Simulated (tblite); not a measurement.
# C5H9N (tert-butyl isocyanide): GFN1-xTB

Aim: the electronic atomisation energy of C5H9N (tert-butyl isocyanide) at GFN1-xTB, from 4 runs. 

Program for the calculation: tblite 0.8.0.

13 further runs of the same task are left out: 13 set aside as unsound or not needed.

### 1 Starting point

C5H9N has 15 atoms, charge 0, and is taken as a singlet. SMILES: `[C-]#[N+]C(C)(C)C`. The shape was relaxed beforehand at GFN1-xTB.

Bond lengths: C1–N2 1.161 Å, N2–C3 1.427 Å, C3–C4 1.533 Å, C3–C5 1.533 Å, C3–C6 1.533 Å, C4–H7 1.090 Å, C4–H8 1.090 Å, C4–H9 1.090 Å, C5–H10 1.090 Å, C5–H11 1.090 Å, C5–H12 1.090 Å, C6–H13 1.090 Å, C6–H14 1.090 Å, C6–H15 1.090 Å. Some angles: C1–N2–C3 180.0°, N2–C3–C4 108.0°, N2–C3–C5 108.0°, N2–C3–C6 108.0°, C4–C3–C5 110.9°, C4–C3–C6 110.9°, C5–C3–C6 110.9°, C3–C4–H7 110.1°, C3–C4–H8 110.0°, C3–C4–H9 110.1°.

### 2 Vibrational wavenumbers at GFN1-xTB

Input file geom.xyz:

```xyz
15

C      2.157530    -0.394811     1.688701
N      1.252248    -0.229142     0.980163
C      0.140274    -0.025669     0.109807
C     -0.970459    -0.996755     0.525798
C      0.603831    -0.306469    -1.324086
C     -0.319540     1.428784     0.261217
H     -0.618332    -2.024750     0.445973
H     -1.838466    -0.868316    -0.120437
H     -1.265789    -0.808040     1.557450
H      0.959608    -1.332853    -1.408315
H     -0.223456    -0.160099    -2.018151
H      1.416093     0.367799    -1.593771
H     -0.613513     1.623123     1.292211
H     -1.170596     1.620036    -0.391991
H      0.490578     2.107163    -0.004578
```

Input file run.py:

```python
"""GFN1-xTB harmonic vibrations"""
import json
import numpy as np
from tblite.interface import Calculator
from tblite.interface import symbols_to_numbers
from ase.data import atomic_masses

symbols = list(map(str, np.loadtxt("geom.xyz", skiprows=2, usecols=0, dtype=str, ndmin=1)))
numbers = np.array(symbols_to_numbers(symbols))
positions = np.loadtxt("geom.xyz", skiprows=2, usecols=(1, 2, 3), ndmin=2) / 0.5291772

tb = Calculator("GFN1-xTB", numbers, positions, charge=0, uhf=0)
tb.set("verbosity", 0)
tb.set("accuracy", 0.01)
res = tb.singlepoint()
h = 0.005  # bohr
n = positions.size
H, D = np.zeros((n, n)), np.zeros((n, 3))
for a in range(n):
    g, d = [], []
    for sign in (1, -1):
        x = positions.ravel().copy()
        x[a] += sign * h
        tb.update(x.reshape(-1, 3))
        y = tb.singlepoint()
        g.append(y.get('gradient').ravel())
        d.append(y.get('dipole'))
    H[a], D[a] = (g[0] - g[1]) / (2 * h), (d[0] - d[1]) / (2 * h)
mass = np.repeat(atomic_masses[numbers], 3)
H = (H + H.T) / 2 / np.sqrt(np.outer(mass, mass))
# project out translations and rotations
com = positions - atomic_masses[numbers] @ positions / atomic_masses[numbers].sum()
T = [np.tile(v, len(numbers)) for v in np.eye(3)] + [np.cross(com, v).ravel() for v in np.eye(3)]
U, sv, _ = np.linalg.svd((np.array(T) * np.sqrt(mass)).T)
Q = U[:, (sv > 1e-3 * sv.max()).sum():]
w, V = np.linalg.eigh(Q.T @ H @ Q)
freq = np.sign(w) * np.sqrt(np.abs(w)) * 5140.487
inten = (((Q @ V).T / np.sqrt(mass)) @ D) ** 2
inten = inten.sum(axis=1) * 974.88
print(f"E = {res.get('energy'):.8f} Eh, max gradient {np.abs(res.get('gradient')).max():.2e} Eh/bohr")
print("mode   frequency/cm^-1   IR/(km/mol)")
for i, (v, s) in enumerate(zip(freq, inten), 1):
    print(f"{i:4d} {v:14.2f} {s:14.3f}")
zpe = freq[freq > 0].sum() / 2 / 219474.63
print(f"imaginary modes: {(freq < -10).sum()}, zero-point energy {zpe:.6f} Eh = {zpe * 27.211386:.4f} eV")
out = {k: np.asarray(res.get(k)).tolist() for k in ("energy", "gradient", "charges", "dipole", "orbital-energies", "orbital-occupations")}
out.update(symbols=symbols, positions=(positions * 0.529177210903).tolist(), frequencies=freq.tolist(), intensities=inten.tolist(), zpe=zpe)
json.dump(out, open("results.json", "w"))
```

On the command line:

```console
$ python run.py
```

The program printed:

```text
E = -18.54855918 Eh, max gradient 1.60e-05 Eh/bohr
mode   frequency/cm^-1   IR/(km/mol)
   1         166.46          0.000
   2         168.24          2.682
   3         168.33          2.682
   4         207.82          0.290
   5         207.84          0.290
   6         337.59          0.017
   7         337.60          0.017
   8         364.09          1.197
   9         509.40          0.939
  10         509.43          0.938
  11         731.32          0.052
  12         885.91          3.573
  13         944.41          3.793
  14         944.42          3.792
  15         957.71          0.000
  16        1026.34          0.003
  17        1026.35          0.003
  18        1224.09         55.579
  19        1238.42         42.846
  20        1238.43         42.848
  21        1377.53         37.095
  22        1377.53         37.101
  23        1388.05          7.773
  24        1462.35          0.000
  25        1466.12          0.118
  26        1466.14          0.118
  27        1470.23          9.247
  28        1470.24          9.245
  29        1477.23         20.963
  30        2262.31         26.163
  31        3037.98          8.629
  32        3037.98          8.637
  33        3039.32          5.977
  34        3086.20          0.004
  35        3086.43          3.748
  36        3086.44          3.878
  37        3088.16         34.358
  38        3088.17         16.734
  39        3088.17         24.830
imaginary modes: 0, zero-point energy 0.127693 Eh = 3.4747 eV
```

Wall time 0.76 s (1 thread of Arm Neoverse V1, shared host).

### 3 The C atom: a single-point energy at GFN1-xTB

Input file calc.py:

```python
import json
import numpy as np
from tblite.interface import Calculator

symbols = ["C"]
numbers = np.array([6])
positions = np.array([  # bohr
    [0.000000, 0.000000, 0.000000],
])

tb = Calculator("GFN1-xTB", numbers, positions, charge=0, uhf=2)
tb.set("accuracy", 0.1)
tb.add("spin-polarization", 1.0)
wfn = tb.singlepoint()

print(f"Energy: {wfn.get('energy') * 627.5095:.8f} kcal/mol")
eps = np.atleast_2d(wfn.get("orbital-energies")) * 27.211386
occ = np.atleast_2d(wfn.get("orbital-occupations"))
filled = occ.sum(axis=0) if eps.shape[0] == 1 else occ[0]
homo = np.nonzero(filled > 0.5)[0].max()
print("  MO   occupation   energy/eV")
for i in range(max(0, homo - 4), min(eps.shape[1], homo + 5)):
    print(f"{i + 1:4d} {filled[i]:10.4f} {eps[0, i]:12.4f}")
mu = wfn.get("dipole") * 2.541746
print(f"Dipole moment: {np.linalg.norm(mu):.4f} D, components " + " ".join(f"{c:.4f}" for c in mu))
q = wfn.get("charges")
print("Charges:", " ".join(f"{s}{i + 1}={c:+.4f}" for i, (s, c) in enumerate(zip(symbols, q))))
out = {k: np.asarray(wfn.get(k)).tolist() for k in ("energy", "gradient", "charges", "dipole", "orbital-energies", "orbital-occupations")}
out.update(symbols=symbols, positions=(positions * 0.529177210903).tolist())
json.dump(out, open("results.json", "w"))
```

On the command line:

```console
$ python calc.py
```

The program printed:

```text
------------------------------------------------------------
  cycle        total energy    energy error   density error
------------------------------------------------------------
      1     -1.784671808014  -1.7846718E+00   1.0000000E+00
      2     -1.784671808014   0.0000000E+00   6.0000000E-01
      3     -1.784671808014   0.0000000E+00   3.5996400E-05
      4     -1.784671808014   0.0000000E+00   1.1191048E-13
------------------------------------------------------------

 total:                                   0.001 sec
Energy: -1119.89851391 kcal/mol
  MO   occupation   energy/eV
   1     1.0000     -14.9491
   2     0.6667     -11.2868
   3     0.6667     -11.2868
   4     0.6667     -11.2868
Dipole moment: 0.0000 D, components 0.0000 0.0000 0.0000
Charges: C1=+0.0000
```

Run time: 0.14 s. Hardware: 1 thread of Arm Neoverse V1, shared host.

### 4 The H atom: the energy at GFN1-xTB

calc.py, as its differences from that of step 3:

```diff
@@ -1 +1,2 @@
+# GFN1-xTB single point
 import json
@@ -4,4 +5,4 @@
 
-symbols = ["C"]
-numbers = np.array([6])
+symbols = ["H"]
+numbers = np.array([1])
 positions = np.array([  # bohr
@@ -10,8 +11,9 @@
 
-tb = Calculator("GFN1-xTB", numbers, positions, charge=0, uhf=2)
-tb.set("accuracy", 0.1)
-tb.add("spin-polarization", 1.0)
-wfn = tb.singlepoint()
+calculator = Calculator("GFN1-xTB", numbers, positions, charge=0, uhf=1)
+calculator.set("verbosity", 0)
+calculator.set("accuracy", 0.1)
+calculator.add("spin-polarization", 1.0)
+wfn = calculator.singlepoint()
 
-print(f"Energy: {wfn.get('energy') * 627.5095:.8f} kcal/mol")
+print(f"Total energy: {wfn.get('energy') * 2625.4996:.8f} kJ/mol")
 eps = np.atleast_2d(wfn.get("orbital-energies")) * 27.211386
@@ -24,3 +26,3 @@
 mu = wfn.get("dipole") * 2.541746
-print(f"Dipole moment: {np.linalg.norm(mu):.4f} D, components " + " ".join(f"{c:.4f}" for c in mu))
+print(f"|mu|: {np.linalg.norm(mu):.4f} D, components " + " ".join(f"{c:.4f}" for c in mu))
 q = wfn.get("charges")
```

Run the same way, it converges to -0.43724 Eh (log not shown).

### 5 The N atom: a single-point energy at GFN1-xTB

Input file calc.py:

```python
# GFN1-xTB single point with ASE
import json
import numpy as np
from ase import Atom, Atoms
from tblite.ase import TBLite
from ase.units import Debye

mol = Atoms([
    Atom("N", (0.000000, 0.000000, 0.000000)),
])
start = mol.get_positions()

mol.calc = TBLite(
    method="GFN1-xTB",
    charge=0,
    multiplicity=4,
    accuracy=0.1,
    spin_polarization=1.0,
)
print(f"Potential energy: {mol.get_potential_energy():.6f} eV")
print(f"Dipole: {np.linalg.norm(mol.get_dipole_moment()) / Debye:.4f} D")
print("Charges:", np.round(mol.get_charges(), 4))
json.dump(dict(energy=mol.get_potential_energy(), forces=mol.get_forces().tolist(), dipole=mol.get_dipole_moment().tolist(), charges=mol.get_charges().tolist(),
               symbols=mol.get_chemical_symbols(), start=start.tolist(), final=mol.positions.tolist()), open("results.json", "w"))
```

Run the same way, it converges to -3.00978 Eh (log not shown).

### 6 Results

At GFN1-xTB:

| quantity | value |
| --- | --- |
| molecule: total energy | -18.54856 Eh |
| molecule: dipole moment | 3.60 D |
| molecule: HOMO energy | -10.93 eV |
| molecule: LUMO energy | -5.61 eV |
| molecule: HOMO–LUMO gap | 5.32 eV |
| molecule: largest force on an atom | 0.001 eV/Å |
| molecule: lowest harmonic wavenumber | 166 cm⁻¹ |
| molecule: highest harmonic wavenumber | 3088 cm⁻¹ |
| molecule: zero-point energy | 335.3 kJ/mol |
| C atom: total energy | -1.78467 Eh |
| C atom: dipole moment | 0.00 D |
| C atom: HOMO energy (as the program lists it) | -11.29 eV |
| C atom: largest force on an atom | 0.000 eV/Å |
| H atom: total energy | -0.43724 Eh |
| H atom: dipole moment | 0.00 D |
| H atom: HOMO energy (as the program lists it) | -12.87 eV |
| H atom: largest force on an atom | 0.000 eV/Å |
| N atom: total energy | -3.00978 Eh |
| N atom: dipole moment | 0.00 D |
| N atom: largest force on an atom | 0.000 eV/Å |
| electronic atomisation energy | 72.933 eV |

What this shows: Taking the molecule apart into free atoms costs 72.93 eV (7037 kJ/mol), before zero-point energy and without spin-orbit coupling. Tight-binding and semi-empirical models aren't fitted to free atoms, so this value can be far from the true one. All 39 modes (molecule) are real, so the shape is a minimum at this level. Mulliken charges (molecule) run from -0.17 on N2 to +0.17 on C3.
